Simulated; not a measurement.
# BP4: one candidate of a structure search, part 3 of 3

Where does this trial cell of BP4 go when cell and atoms are let free?

DFT PBE, scalar-relativistic, plane waves, PAW. Earlier steps stand in the parts before.

### Step 5. Final relaxation

The end of the coarse run is made exact in the group found at a tolerance of 0.06 Å and reduced to its primitive cell.

input.yaml reads:

```yaml
crystal:
  lattice:
    - [-2.6198445622, 2.6198445622, 2.6198445622]
    - [2.6198445622, -2.6198445622, 2.6198445622]
    - [2.6198445622, 2.6198445622, -2.6198445622]
  atoms:
    - { symbol: B, position: [0.0, 0.0, 0.0] }
    - { symbol: P, position: [0.4417176973, 0.4417176973, 0.4417176973] }
    - { symbol: P, position: [0.5582823027, 0.0, 0.0] }
    - { symbol: P, position: [0.0, 0.0, 0.5582823027] }
    - { symbol: P, position: [0.0, 0.5582823027, 0.0] }
basis:
  ecutwfc: 420
kpoints:
  mp_grid: { grid: [10, 10, 10] }
hamiltonian:
  xc: pbe
scf:
  occupations: { method: gaussian, width: 0.1 }
output:
  forces: true
  stress: true
  eigenvalues: true
relax:
  adjacent_minimum: "off"
  f_tol: 0.01
  max_steps: 80
  cell: { stress_tol: 0.05 }
```

On the command line:

```
dft run input.yaml --threads 1 --pin off --max-ram 2560MiB --backend cpu --events-out ev --progress --plain --runs-dir out
```

The program printed:

```text
Warning: RAYON_NUM_THREADS=1 ignored (pool sized by the plan → 1); use --threads N
Engine: dft, aarch64-unknown-linux-gnu
Pseudopotentials: kind: paw
Pseudopotential: B, paw, valence charge 3, recommended cutoff 420 eV (normal), B.paw
Pseudopotential: P, paw, valence charge 5, recommended cutoff 420 eV (normal), P.paw
Functional definition: PBE
  parameter kappa = 0.804
  parameter beta = 0.06672455060314922
  exchange = pbe_x(kappa = kappa, mu = beta*pi^2/3)
  correlation = pbe_c(beta = beta)
Crystal: 5 atoms, lattice volume = 71.926 Å³
Basis set: ecut = 420 eV, 1433 PW (Γ), exchange–correlation on 64×64×64 points (8 copies of the dense FFT grid, shifted against one another)
Bands: 17, of which v1, the nominal top of the filled ones, is band 12 counted from 1 (11 counted from 0)
Symmetry: 24 space group operations
Space group: I-43m (ITA 217), of the structure as read, at distance tolerance 4.2e-5 Å
k-points: 47 of 1000 (time reversal used)
Non-local potential: B, projectors of the file, l = 0: 2, l = 1: 2, l = 2: 1
Non-local potential: P, projectors of the file, l = 0: 2, l = 1: 2, l = 2: 2
PAW form: soft (Blöchl's): semilocal exchange-correlation on the pseudo side does not see the compensation charge
PAW one-centre angular grid: B, 110 points (default); XC on 64 Gauss nodes
PAW one-centre angular grid: P, 110 points (default); XC on 64 Gauss nodes
Initial density: superposition of atomic densities (neutral atoms: chi_scale 0, normalization atom), corrected by the library's trained network
Initial wavefunctions: pseudopotential atomic-orbital guess
Functional: x = pbe(κ = 0.804, μ = 0.2195149727645171), c = pbe(β = 0.06672455060314922)
SCF iter   1: F=—  HF=-3175.359795 eV  |F-HF|=—  |Δ(HF+E_count)|=         —  Δρ=4.03e-3  dr2=5.95e-3  ethr=1.77e-3  ⟨swp⟩=7.1  Hψ=5333  notcnv=0
preconditioner: auto → Kerker (q_TF=auto, 2.256 Å⁻¹)  [metal: Δε(μ)=0.025 eV  Ē_g=8.931 eV  σ=0.100 eV  W_gap=0.14  n_scr=12 (ndim 8)  ℏωp=21.0 eV  f_vac=0.000  D(μ)=2.22/eV (n_scr^D=12)]
SCF iter   2: F=—  HF=-3175.360419 eV  |F-HF|=—  |Δ(HF+E_count)|=   6.24e-4  Δρ=2.34e-3  dr2=2.12e-3  ethr=2.59e-5  ⟨swp⟩=2.1  Hψ=1462  notcnv=0
SCF iter   3: F=—  HF=-3175.360645 eV  |F-HF|=—  |Δ(HF+E_count)|=   2.26e-4  Δρ=2.45e-4  dr2=6.45e-5  ethr=9.21e-6  ⟨swp⟩=2.3  Hψ=1318  notcnv=0
SCF iter   4: F=—  HF=-3175.360628 eV  |F-HF|=—  |Δ(HF+E_count)|=   1.66e-5  Δρ=9.71e-5  dr2=6.76e-6  ethr=2.80e-7  ⟨swp⟩=2.5  Hψ=1148  notcnv=0
SCF iter   5: F=—  HF=-3175.360629 eV  |F-HF|=—  |Δ(HF+E_count)|=   3.36e-7  Δρ=2.13e-5  dr2=4.58e-7  ethr=2.94e-8  ⟨swp⟩=2.1  Hψ=1254  notcnv=0
SCF iter   6: F=-3175.360628 eV  HF=-3175.360629 eV  |F-HF|=1.69e-8  |Δ(HF+E_count)|=   1.59e-8  Δρ=4.68e-6  dr2=2.62e-8  ethr=4.35e-10  ⟨swp⟩=7.7  Hψ=4012  notcnv=0
SCF 1 converged in 6 iterations: F = -3175.360628 eV  dr2 = 2.62e-8
relax step   1: F+E_penalty+E_count = -3175.36062849 eV  Δ(F+E_penalty+E_count) = +0.000e0 eV  max|allowed force component| = 1.214e-1 eV/Å  Δτ_max = 0.0000 Å  P = +0.146 GPa  Ω = 71.926 Å³  (6 SCF iters, dr2 threshold 1.00e-7 eV, accepted)
Crystal: 5 atoms, lattice volume = 72.438 Å³
Initial density: handed on by an earlier stage of this run
Initial wavefunctions: those handed on with the density
iter 1 solved again at ethr=7.30e-6 eV; its pass at ethr=3.10e-3 eV (dr2=1.68e-3 eV) is discarded
SCF iter   1: F=—  HF=-3175.369333 eV  |F-HF|=—  |Δ(HF+E_count)|=         —  Δρ=1.40e-3  dr2=1.63e-3  ethr=7.30e-6  ⟨swp⟩=3.0  Hψ=5760  notcnv=0
preconditioner: auto → Kerker (q_TF=auto, 2.253 Å⁻¹)  [metal: Δε(μ)=0.036 eV  Ē_g=8.887 eV  σ=0.100 eV  W_gap=0.20  n_scr=12 (ndim 8)  ℏωp=20.9 eV  f_vac=0.000  D(μ)=2.34/eV (n_scr^D=18)]
SCF iter   2: F=—  HF=-3175.368975 eV  |F-HF|=—  |Δ(HF+E_count)|=   3.59e-4  Δρ=5.97e-4  dr2=2.17e-4  ethr=7.11e-6  ⟨swp⟩=2.4  Hψ=1150  notcnv=0
SCF iter   3: F=—  HF=-3175.368933 eV  |F-HF|=—  |Δ(HF+E_count)|=   4.21e-5  Δρ=1.46e-4  dr2=1.06e-5  ethr=9.44e-7  ⟨swp⟩=2.3  Hψ=1184  notcnv=0
SCF iter   4: F=-3175.368934 eV  HF=-3175.368934 eV  |F-HF|=5.17e-8  |Δ(HF+E_count)|=   1.02e-6  Δρ=1.99e-5  dr2=4.91e-7  ethr=2.17e-9  ⟨swp⟩=5.3  Hψ=4312  notcnv=0
SCF 2 converged in 4 iterations: F = -3175.368934 eV  dr2 = 4.91e-7
relax step   2: F+E_penalty+E_count = -3175.36893377 eV  Δ(F+E_penalty+E_count) = -8.305e-3 eV  max|allowed force component| = 9.785e-2 eV/Å  Δτ_max = 0.0113 Å  P = -0.228 GPa  Ω = 72.438 Å³  energy of the carried Pulay correction = -1.797e-4 eV  (4 SCF iters, dr2 threshold 5.00e-7 eV, accepted)
Crystal: 5 atoms, lattice volume = 72.278 Å³
iter 1 solved again at ethr=3.05e-4 eV; its pass at ethr=3.10e-3 eV (dr2=7.02e-2 eV) is discarded
SCF iter   1: F=—  HF=-3175.389850 eV  |F-HF|=—  |Δ(HF+E_count)|=         —  Δρ=8.34e-3  dr2=7.76e-2  ethr=3.05e-4  ⟨swp⟩=1.0  Hψ=5722  notcnv=0
preconditioner: auto → Kerker (q_TF=auto, 2.254 Å⁻¹)  [metal: Δε(μ)=0.012 eV  Ē_g=8.920 eV  σ=0.100 eV  W_gap=0.07  n_scr=12 (ndim 8)  ℏωp=20.9 eV  f_vac=0.000  D(μ)=2.28/eV (n_scr^D=12)]
SCF iter   2: F=—  HF=-3175.370993 eV  |F-HF|=—  |Δ(HF+E_count)|=   1.89e-2  Δρ=3.21e-3  dr2=1.03e-2  ethr=3.05e-4  ⟨swp⟩=2.6  Hψ=1262  notcnv=0
SCF iter   3: F=—  HF=-3175.368358 eV  |F-HF|=—  |Δ(HF+E_count)|=   2.63e-3  Δρ=5.33e-4  dr2=1.35e-4  ethr=4.49e-5  ⟨swp⟩=2.1  Hψ=1166  notcnv=0
SCF iter   4: F=—  HF=-3175.368349 eV  |F-HF|=—  |Δ(HF+E_count)|=   9.11e-6  Δρ=5.56e-5  dr2=2.20e-6  ethr=5.87e-7  ⟨swp⟩=2.6  Hψ=1343  notcnv=0
SCF iter   5: F=-3175.368350 eV  HF=-3175.368350 eV  |F-HF|=7.50e-8  |Δ(HF+E_count)|=   3.58e-7  Δρ=1.45e-5  dr2=2.26e-7  ethr=2.17e-9  ⟨swp⟩=7.1  Hψ=4237  notcnv=0
SCF 3 converged in 5 iterations: F = -3175.368350 eV  dr2 = 2.26e-7
relax step   3: F+E_penalty+E_count = -3175.36834978 eV  Δ(F+E_penalty+E_count) = +5.840e-4 eV  max|allowed force component| = 1.172e-1 eV/Å  Δτ_max = 0.0453 Å  P = +1.712 GPa  Ω = 72.278 Å³  energy of the carried Pulay correction = -1.237e-4 eV  (5 SCF iters, dr2 threshold 5.00e-7 eV, rejected (line search))
Crystal: 5 atoms, lattice volume = 72.871 Å³
iter 1 solved again at ethr=1.46e-4 eV; its pass at ethr=3.10e-3 eV (dr2=3.36e-2 eV) is discarded
SCF iter   1: F=—  HF=-3175.386685 eV  |F-HF|=—  |Δ(HF+E_count)|=         —  Δρ=5.14e-3  dr2=3.25e-2  ethr=1.46e-4  ⟨swp⟩=1.0  Hψ=5462  notcnv=0
preconditioner: auto → Kerker (q_TF=auto, 2.251 Å⁻¹)  [metal: Δε(μ)=0.025 eV  Ē_g=8.844 eV  σ=0.100 eV  W_gap=0.14  n_scr=12 (ndim 8)  ℏωp=20.9 eV  f_vac=0.000  D(μ)=2.43/eV (n_scr^D=18)]
SCF iter   2: F=—  HF=-3175.378954 eV  |F-HF|=—  |Δ(HF+E_count)|=   7.73e-3  Δρ=1.85e-3  dr2=3.91e-3  ethr=1.41e-4  ⟨swp⟩=2.5  Hψ=1126  notcnv=0
SCF iter   3: F=—  HF=-3175.377962 eV  |F-HF|=—  |Δ(HF+E_count)|=   9.92e-4  Δρ=3.30e-4  dr2=7.36e-5  ethr=1.70e-5  ⟨swp⟩=2.1  Hψ=1137  notcnv=0
SCF iter   4: F=—  HF=-3175.377949 eV  |F-HF|=—  |Δ(HF+E_count)|=   1.32e-5  Δρ=5.10e-5  dr2=2.59e-6  ethr=3.20e-7  ⟨swp⟩=2.5  Hψ=1323  notcnv=0
SCF iter   5: F=—  HF=-3175.377951 eV  |F-HF|=—  |Δ(HF+E_count)|=   2.41e-6  Δρ=1.31e-5  dr2=1.51e-7  ethr=1.13e-8  ⟨swp⟩=2.5  Hψ=1361  notcnv=0
SCF iter   6: F=—  HF=-3175.377951 eV  |F-HF|=—  |Δ(HF+E_count)|=   1.36e-7  Δρ=2.59e-6  dr2=3.86e-9  ethr=6.58e-10  ⟨swp⟩=2.2  Hψ=1302  notcnv=0
SCF iter   7: F=-3175.377952 eV  HF=-3175.377952 eV  |F-HF|=5.18e-11  |Δ(HF+E_count)|=   5.76e-9  Δρ=2.79e-7  dr2=4.00e-11  ethr=1.00e-12  ⟨swp⟩=4.9  Hψ=4385  notcnv=0
SCF 4 converged in 7 iterations: F = -3175.377952 eV  dr2 = 4.00e-11
relax step   4: F+E_penalty+E_count = -3175.37795150 eV  Δ(F+E_penalty+E_count) = -9.018e-3 eV  max|allowed force component| = 2.447e-2 eV/Å  Δτ_max = 0.0221 Å  P = -0.090 GPa  Ω = 72.871 Å³  energy of the carried Pulay correction = -3.304e-4 eV  (7 SCF iters, accepted)
Crystal: 5 atoms, lattice volume = 72.984 Å³
iter 1 solved again at ethr=5.28e-6 eV; its pass at ethr=3.10e-3 eV (dr2=1.21e-3 eV) is discarded
SCF iter   1: F=—  HF=-3175.378720 eV  |F-HF|=—  |Δ(HF+E_count)|=         —  Δρ=1.06e-3  dr2=1.17e-3  ethr=5.28e-6  ⟨swp⟩=2.4  Hψ=5196  notcnv=0
preconditioner: auto → Kerker (q_TF=auto, 2.251 Å⁻¹)  [metal: Δε(μ)=0.098 eV  Ē_g=8.845 eV  σ=0.100 eV  W_gap=0.42  n_scr=12 (ndim 8)  ℏωp=20.8 eV  f_vac=0.000  D(μ)=2.56/eV (n_scr^D=18)]
SCF iter   2: F=—  HF=-3175.378442 eV  |F-HF|=—  |Δ(HF+E_count)|=   2.78e-4  Δρ=4.14e-4  dr2=1.44e-4  ethr=5.09e-6  ⟨swp⟩=2.6  Hψ=1170  notcnv=0
SCF iter   3: F=—  HF=-3175.378408 eV  |F-HF|=—  |Δ(HF+E_count)|=   3.37e-5  Δρ=7.80e-5  dr2=2.36e-6  ethr=6.27e-7  ⟨swp⟩=2.1  Hψ=1144  notcnv=0
SCF iter   4: F=—  HF=-3175.378406 eV  |F-HF|=—  |Δ(HF+E_count)|=   2.23e-6  Δρ=5.95e-6  dr2=2.34e-8  ethr=1.63e-10  ⟨swp⟩=4.9  Hψ=4464  notcnv=0
SCF iter   5: F=-3175.378406 eV  HF=-3175.378406 eV  |F-HF|=2.81e-10  |Δ(HF+E_count)|=   2.14e-9  Δρ=1.23e-6  dr2=1.47e-9  ethr=1.02e-10  ⟨swp⟩=2.0  Hψ=2799  notcnv=0
SCF 5 converged in 5 iterations: F = -3175.378406 eV  dr2 = 1.47e-9
relax step   5: F+E_penalty+E_count = -3175.37840613 eV  Δ(F+E_penalty+E_count) = -4.546e-4 eV  max|allowed force component| = 2.454e-3 eV/Å  Δτ_max = 0.0067 Å  P = +0.002 GPa  Ω = 72.984 Å³  energy of the carried Pulay correction = -3.697e-4 eV  (5 SCF iters, dr2 threshold 3.74e-8 eV, accepted)
Initial wavefunctions: pseudopotential atomic-orbital guess (no wavefunctions were taken with the density)
iter 1 solved again at ethr=2.20e-7 eV; its pass at ethr=3.10e-3 eV (dr2=5.05e-5 eV) is discarded
SCF iter   1: F=—  HF=-3175.378815 eV  |F-HF|=—  |Δ(HF+E_count)|=         —  Δρ=1.84e-5  dr2=2.69e-8  ethr=2.20e-7  ⟨swp⟩=3.0  Hψ=7504  notcnv=0
eigensolver tolerance schedule: the retry pair's looser diagonalisation over-reported the residual by 1879.10 of it (diagonalisation noise at 0.15 of the residual, at the tolerance the schedule requests for it); recorded, not acted on — ethr = c·dr2/N_el stays at c = 1.0e-1
preconditioner: auto → Kerker (q_TF=auto, 2.251 Å⁻¹)  [metal: Δε(μ)=0.105 eV  Ē_g=8.844 eV  σ=0.100 eV  W_gap=0.44  n_scr=12 (ndim 8)  ℏωp=20.8 eV  f_vac=0.000  D(μ)=2.57/eV (n_scr^D=18)]
SCF iter   2: F=—  HF=-3175.378812 eV  |F-HF|=—  |Δ(HF+E_count)|=   2.91e-6  Δρ=9.94e-6  dr2=7.49e-9  ethr=1.17e-10  ⟨swp⟩=2.7  Hψ=1483  notcnv=0
SCF iter   3: F=—  HF=-3175.378812 eV  |F-HF|=—  |Δ(HF+E_count)|=   7.61e-8  Δρ=9.93e-7  dr2=1.81e-10  ethr=3.26e-11  ⟨swp⟩=2.0  Hψ=1327  notcnv=0
SCF iter   4: F=-3175.378812 eV  HF=-3175.378812 eV  |F-HF|=1.55e-11  |Δ(HF+E_count)|=  5.99e-10  Δρ=1.86e-7  dr2=3.19e-11  ethr=1.00e-12  ⟨swp⟩=7.0  Hψ=3791  notcnv=0
SCF 6 converged in 4 iterations: F = -3175.378812 eV  dr2 = 3.19e-11
relax step   6: F+E_penalty+E_count = -3175.37881230 eV  Δ(F+E_penalty+E_count) = -4.062e-4 eV  max|allowed force component| = 2.411e-3 eV/Å  Δτ_max = 0.0000 Å  P = +0.013 GPa  Ω = 72.984 Å³  stress off target by 1.34e-2 GPa  SCF on the basis re-selected at this cell (its energy is not comparable with the rows above)  (4 SCF iters)
basis re-selected at this cell: Δ(F+E_penalty+E_count) = -4.062e-4 eV, ΔP = +0.011 GPa vs the last step (what re-selecting the basis moved, of the pressure what is left beyond the Pulay correction that the steps carried, after the strain that the cell walked since its last selection, with what the two solves' SCF thresholds leave and, on support functions, any second-order correction that the steps lacked; it is no measure of the basis error at this ecutwfc). This SCF's stress stands 1.34e-2 GPa from its target on what of the cell is left free (relax.cell.stress_tol is 5.00e-2 GPa) and its largest allowed force component is 2.41e-3 eV/Å (relax.f_tol is 1.00e-2 eV/Å): within both
SCF converged after 4 iterations
Free energy (F): -3175.378812 eV
Harris-Foulkes:  -3175.378812 eV  (|F-HF|=1.55e-11)
Internal energy: -3175.365986 eV  (E = F + TS)
E sigma→0 (E₀):  -3175.372399 eV
Entropy (-TS):   -0.012827 eV (-2.565 meV/atom)
Fermi energy:    9.053945 eV
--- Per-component energies (eV) ---
  E_band       = 67.036428
  E_kinetic    = 326.074088
  E_local      = -188.007702  (includes V_loc(G=0)·N_el)
  E_nonlocal   = 146.621313
  E_hartree    = 47.210296
  E_xc         = -276.571147
  E_vxc        = -279.618616  (∫ρ·V_xc dr)
  E_paw        = -2355.454175  (= ΣΔE_a)
  E_vpaw       = -32.453314  (= ΣTr[D̂ρ^β])
  E_aug_tail   = 0.000012  (compensation charges beyond the density's cutoff)
  E_ewald      = -875.238670
  E_smearing   = -0.012827  (= −TS)
  E_closure    = 0.000000  (closes the sum)
  Σ components = -3175.378812   (vs F -3175.378812, Δ=0.00e0)
--- Forces (eV/Å), atoms counted from 1 ---
  atom   1  B      0.00000000    -0.00000000    -0.00000000
  atom   2  P      0.00241079     0.00241079     0.00241079
  atom   3  P      0.00241079    -0.00241079    -0.00241079
  atom   4  P     -0.00241079    -0.00241079     0.00241079
  atom   5  P     -0.00241079     0.00241079    -0.00241079
  max |Σ_I F_I| component: 2.67e-16 eV/Å
--- Stress (GPa, compression-positive) ---
        0.013360       0.000000      -0.000000
        0.000000       0.013360      -0.000000
        0.000000       0.000000       0.013360
  P = ⅓ Tr σ = 0.0134 GPa (0.134 kbar)
--- Band table (eV; the first three rows and the last of 47) ---
  k-point 0: bands = ["-6.4286", "0.7476", "0.7476", "0.7476", "2.6503", "2.6503", "2.6503", "4.1131", "5.2255", "5.2255", "5.2255", "10.3811", "10.3811", "11.9076", "11.9076", "11.9076", "14.9418"]
  k-point 1: bands = ["-6.3384", "0.2327", "0.4049", "0.6740", "2.5822", "2.6858", "3.0781", "4.6271", "5.2263", "5.2996", "5.5504", "10.4967", "10.7005", "11.3901", "11.4923", "11.9473", "15.1724"]
  k-point 2: bands = ["-6.0703", "-0.8362", "-0.1227", "0.4884", "2.4701", "2.5820", "4.0632", "5.2787", "5.3918", "5.8990", "6.3817", "9.8469", "10.3731", "11.5136", "11.7825", "12.0437", "15.0820"]
  k-point 46: bands = ["-2.7121", "-2.7121", "-2.7121", "-2.5454", "2.3410", "2.3410", "5.5417", "6.9785", "6.9785", "6.9785", "8.8741", "8.8741", "8.8741", "14.4836", "14.5294", "14.5294", "14.5294"]
--- Relaxed structure (5 steps of the walk, 4 accepted, 1 SCFs on fresh bases) ---
  F+E_penalty+E_count = -3175.37881230 eV   max|allowed force component| = 2.411e-3 eV/Å   (the final SCF, on the basis selected at the relaxed cell)
  cell:  # Å, volume = 72.9841 Å³
    - [-2.632627068443317, 2.632627068443317, 2.632627068443317]
    - [2.632627068443317, -2.632627068443317, 2.632627068443317]
    - [2.632627068443317, 2.632627068443317, -2.632627068443317]
  atoms:
    - { symbol: B, position: [-6.621474804291749e-20, -2.648589921716704e-19, -3.972884882575055e-19] }
    - { symbol: P, position: [0.4328697983908523, 0.4328697983908523, 0.4328697983908523] }
    - { symbol: P, position: [0.5671302016091478, 0.0, 0.0] }
    - { symbol: P, position: [0.0, 0.0, 0.5671302016091478] }
    - { symbol: P, position: [0.0, 0.5671302016091478, 0.0] }
```

Run time: 40 s. Hardware: 1 thread of Arm Neoverse V2, shared host; peak memory 0.37 GiB.

The steps of the relaxation:

```
step  energy from step 1 (eV/cell)  largest force component (eV/Å)  pressure (GPa)  volume (Å³)
   1                        0.0000                          0.1214            0.15        71.93
   2                       -0.0083                          0.0979           -0.23        72.44
   3                       -0.0077                          0.1172            1.71        72.28
   4                       -0.0173                          0.0245           -0.09        72.87
   5                       -0.0178                          0.0025            0.00        72.98
   6                       -0.0182                          0.0024            0.01        72.98
```

Step 1 is the start. Step 6 repeats the geometry before it on a plane-wave basis chosen anew for that cell, so its energy need not be comparable with the rows above. Step 3 was tried and not accepted.

Lengths and angles in the start's conventional setting:

|  | before | after | change |
| --- | --- | --- | --- |
| a (Å) | 5.240 | 5.265 | +0.5 % |
| b (Å) | 5.240 | 5.265 | +0.5 % |
| c (Å) | 5.240 | 5.265 | +0.5 % |
| volume (Å³/atom) | 14.39 | 14.60 | +1.5 % |
| shortest distance (Å) | 2.004 | 1.974 | -1.5 % |
| space group (0.01 Å) | I-43m | I-43m | same |

The run keeps the 24 symmetry operations of the start, so it could not have lowered the symmetry.

### Step 6. What came out

The summary covers parts 1 to 3. Changes of volume or cell count from the first structure of part 1.

```
                              quantity                                                                      value
symmetry at the end (tolerance 0.05 Å)                                                space group I-43m (No. 217)
                     conventional cell  a = 5.265 Å, b = 5.265 Å, c = 5.265 Å, α = 90.00°, β = 90.00°, γ = 90.00°
                                volume                                                              14.60 Å³/atom
     energy over the elements, black P                                                              +0.65 eV/atom
                       gap on the mesh                                                               none (metal)
```

What this shows: The space group I-43m (No. 217) is kept, and the volume per atom shrinks by 35.4 % from the first guess. The formation energy is positive, so the separate elements lie lower. No finished test with a distortion of lower symmetry is shown, so the end may be a saddle point.
